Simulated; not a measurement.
# Ti2I: a trial structure relaxed, part 2 of 2

Where does Ti2I go from the start given, anti-CaCl2 type (Pnnm, No. 58)?

DFT PBE, scalar-relativistic, plane waves, PAW. The steps go on from the part before.

## 4. Second relaxation, mesh chosen anew

The input, input.yaml:

```yaml
crystal:
  lattice:
    - [6.1273135216, 0.0, 0.0]
    - [0.0, 6.6726170302, 0.0]
    - [0.0, 0.0, 3.3033759157]
  atoms:
    - { symbol: Ti, position: [0.3311375758, 0.8680515712, 0.5] }
    - { symbol: Ti, position: [0.8311375758, 0.6319484288, 0.0] }
    - { symbol: Ti, position: [0.6688624242, 0.1319484288, 0.5] }
    - { symbol: Ti, position: [0.1688624242, 0.3680515712, 0.0] }
    - { symbol: I, position: [0.5, 0.5, 0.5] }
    - { symbol: I, position: [0.0, 0.0, 0.0] }
basis:
  ecutwfc: 420
kpoints:
  mp_grid: { grid: [6, 6, 12] }
hamiltonian:
  xc: pbe
scf:
  occupations: { method: gaussian, width: 0.1 }
output:
  forces: true
  stress: true
  eigenvalues: true
relax:
  adjacent_minimum: "off"
  f_tol: 0.01
  max_steps: 80
  cell: { stress_tol: 0.05 }
```

The run is started by

```
$ dft run input.yaml --threads 1 --pin off --max-ram 2560MiB --backend cpu --events-out ev --progress --plain --runs-dir out
```

Standard output, cut to the lines that bear on the results:

```text
Warning: RAYON_NUM_THREADS=1 ignored (pool sized by the plan → 1); use --threads N
[...]
Pseudopotentials: kind: paw
Pseudopotential: Ti, paw, valence charge 12, recommended cutoff 420 eV (normal), Ti.paw
Pseudopotential: I, paw, valence charge 17, recommended cutoff 420 eV (normal), I.paw
Functional definition: PBE
[...]
Crystal: 6 atoms, lattice volume = 135.059 Å³
Basis set: ecut = 420 eV, 2653 PW (Γ), exchange–correlation on 90×90×48 points (8 copies of the dense FFT grid, shifted against one another)
Bands: 50, of which v1, the nominal top of the filled ones, is band 41 counted from 1 (40 counted from 0)
Symmetry: 8 space group operations
Space group: Pnnm (ITA 58), of the structure as read, at distance tolerance 5.1e-5 Å
k-points: 112 of 432
[...]
SCF iter   1: F=—  HF=-25020.911347 eV  |F-HF|=—  |Δ(HF+E_count)|=         —  Δρ=9.84e-3  dr2=9.52e-2  ethr=1.77e-3  ⟨swp⟩=6.6  Hψ=24124  notcnv=0
[...]
  P = ⅓ Tr σ = 0.0084 GPa (0.084 kbar)
--- Band table (eV; the first three rows and the last of 112) ---
[...]
--- Relaxed structure (3 steps of the walk, 3 accepted, 1 SCFs on fresh bases) ---
  F+E_penalty+E_count = -25020.89085857 eV   max|allowed force component| = 2.342e-3 eV/Å   (the final SCF, on the basis selected at the relaxed cell)
  cell:  # Å, volume = 135.0358 Å³
    - [6.126102711141144, 1.7250317188175366e-33, -2.7600507501080587e-33]
    - [2.003788617906207e-33, 6.671593521030138, 0.0]
    - [-1.4880069612687079e-33, 0.0, 3.3039623090559846]
  atoms:
    - { symbol: Ti, position: [0.3305661320288733, 0.8678379487124641, 0.49999999999999994] }
    - { symbol: Ti, position: [0.8305661320288734, 0.6321620512875358, -8.552847072295026e-50] }
    - { symbol: Ti, position: [0.6694338679711265, 0.13216205128753564, 0.49999999999999994] }
    - { symbol: Ti, position: [0.16943386797112672, 0.3678379487124643, -2.1382117680737565e-50] }
    - { symbol: I, position: [0.5, 0.49999999999999994, 0.49999999999999994] }
    - { symbol: I, position: [-5.308372920677923e-20, 5.4161766294416745e-21, 0.0] }
```

Run time: 58 s. Hardware: 1 thread of AMD EPYC 9B45 (Zen 5), shared host; peak memory 0.85 GiB.

The steps of the relaxation:

| step | E - E(step 1) (eV/cell) | largest force component (eV/Å) | pressure (GPa) | volume (Å³) |
| --- | --- | --- | --- | --- |
| 1 | 0.0000 | 0.0213 | 0.01 | 135.06 |
| 2 | -0.0001 | 0.0092 | -0.04 | 135.13 |
| 3 | -0.0002 | 0.0023 | 0.01 | 135.04 |
| 4 | -0.0002 | 0.0023 | 0.01 | 135.04 |

Step 1 is the start. Step 4 repeats the geometry before it on a plane-wave basis chosen anew for that cell, so its energy need not be comparable with the rows above.

|  | before | after | change |
| --- | --- | --- | --- |
| a (Å) | 6.127 | 6.126 | 0.0 % |
| b (Å) | 6.673 | 6.672 | 0.0 % |
| c (Å) | 3.303 | 3.304 | 0.0 % |
| volume (Å³/atom) | 22.51 | 22.51 | 0.0 % |
| shortest distance (Å) | 2.665 | 2.665 | 0.0 % |
| space group (0.01 Å) | Pnnm | Pnnm | same |

The run keeps the 8 symmetry operations of the start, so it could not have lowered the symmetry.

## 5. Changing settings: ecutrho_ratio 6, lower_state_search standard

The input, input.yaml:

```yaml
crystal:
  lattice:
    - [6.1261027111, 0.0, 0.0]
    - [0.0, 6.671593521, 0.0]
    - [0.0, 0.0, 3.3039623091]
  atoms:
    - { symbol: Ti, position: [0.330566132, 0.8678379487, 0.5] }
    - { symbol: Ti, position: [0.830566132, 0.6321620513, 0.0] }
    - { symbol: Ti, position: [0.669433868, 0.1321620513, 0.5] }
    - { symbol: Ti, position: [0.169433868, 0.3678379487, 0.0] }
    - { symbol: I, position: [0.5, 0.5, 0.5] }
    - { symbol: I, position: [0.0, 0.0, 0.0] }
basis:
  ecutwfc: 420
  ecutrho_ratio: 6
kpoints:
  mp_grid: { grid: [6, 6, 12] }
hamiltonian:
  xc: pbe
scf:
  occupations: { method: gaussian, width: 0.1 }
  lower_state_search: standard
output:
  forces: true
  eigenvalues: true
  stress: true
```

The run is started by

```
$ dft run input.yaml --threads 1 --pin off --max-ram 2560MiB --backend cpu --events-out ev --progress --plain --runs-dir out
```

Standard output, cut to the lines that bear on the results:

```text
Warning: RAYON_NUM_THREADS=1 ignored (pool sized by the plan → 1); use --threads N
[...]
[... 4 set-up lines as earlier in the session ...]
[...]
Crystal: 6 atoms, lattice volume = 135.036 Å³
Basis set: ecut = 420 eV, 2653 PW (Γ), exchange–correlation on 108×120×60 points (8 copies of the dense FFT grid, shifted against one another)
Bands: 50, of which v1, the nominal top of the filled ones, is band 41 counted from 1 (40 counted from 0)
[... 2 set-up lines as earlier in the session ...]
k-points: 112 of 432
[...]
SCF iter   1: F=—  HF=-25020.911455 eV  |F-HF|=—  |Δ(HF+E_count)|=         —  Δρ=9.83e-3  dr2=9.47e-2  ethr=1.77e-3  ⟨swp⟩=6.6  Hψ=24148  notcnv=0
[...]
SCF iter   7: F=-25020.890839 eV  HF=-25020.890839 eV  |F-HF|=1.74e-8  |Δ(HF+E_count)|=   5.55e-8  Δρ=5.78e-6  dr2=4.48e-8  ethr=1.22e-10  ⟨swp⟩=12.9  Hψ=28183  notcnv=0
[...]
SCF converged after 7 iterations
Free energy (F): -25020.890839 eV
[...]
E sigma→0 (E₀):  -25020.872588 eV
Entropy (-TS):   -0.036502 eV (-6.084 meV/atom)
Fermi energy:    12.348056 eV
[...]
--- Forces (eV/Å), atoms counted from 1 ---
  atom   1  Ti     0.00107149    -0.00233701     0.00000000
  atom   2  Ti     0.00107149     0.00233701     0.00000000
  atom   3  Ti    -0.00107149     0.00233701     0.00000000
  atom   4  Ti    -0.00107149    -0.00233701     0.00000000
  atom   5  I      0.00000000     0.00000000     0.00000000
  atom   6  I      0.00000000     0.00000000     0.00000000
[...]
--- Stress (GPa, compression-positive) ---
        0.005685       0.000000       0.000000
        0.000000       0.001301       0.000000
        0.000000       0.000000       0.018237
  P = ⅓ Tr σ = 0.0084 GPa (0.084 kbar)
--- Band table (eV; the first three rows and the last of 112) ---
[...]
```

It took 13 s on 1 thread of AMD EPYC 9B45 (Zen 5), shared host; peak memory 0.85 GiB.

```tsv
run	ending	energy change	pressure (GPa)	gap (eV)	force (eV/Å)	cycles	time
step 4	converged	0	0.0	0.00	0.00	-	58 s
variant	converged	0.0 meV/atom	0.0	0.00	0.00	7	13 s
```

Changing the numerical grids and search for lower states hardly moves the energy: 0.0 meV/atom.

## 6. Results

What follows sums up all 2 parts. Changes of volume or cell count from the first structure of part 1.

Formation energies count from the elements, computed with the same settings in runs not shown here.

```
                          quantity                                                                      value
                              cell  a = 6.126 Å, b = 6.672 Å, c = 3.304 Å, α = 90.00°, β = 90.00°, γ = 90.00°
                       space group                                                              Pnnm (No. 58)
                            volume                                                              22.51 Å³/atom
                   gap on the mesh                                                               none (metal)
formation energy from the elements                                                             +0.602 eV/atom
```

What this shows: The space group stayed Pnnm, and from the first guess the volume went from 25.12 to 22.51 Å³/atom. The formation energy of +0.60 eV/atom is positive, so the elements lie lower than this structure; another structure of the compound can lie lower. Spin-orbit coupling is left out for I.
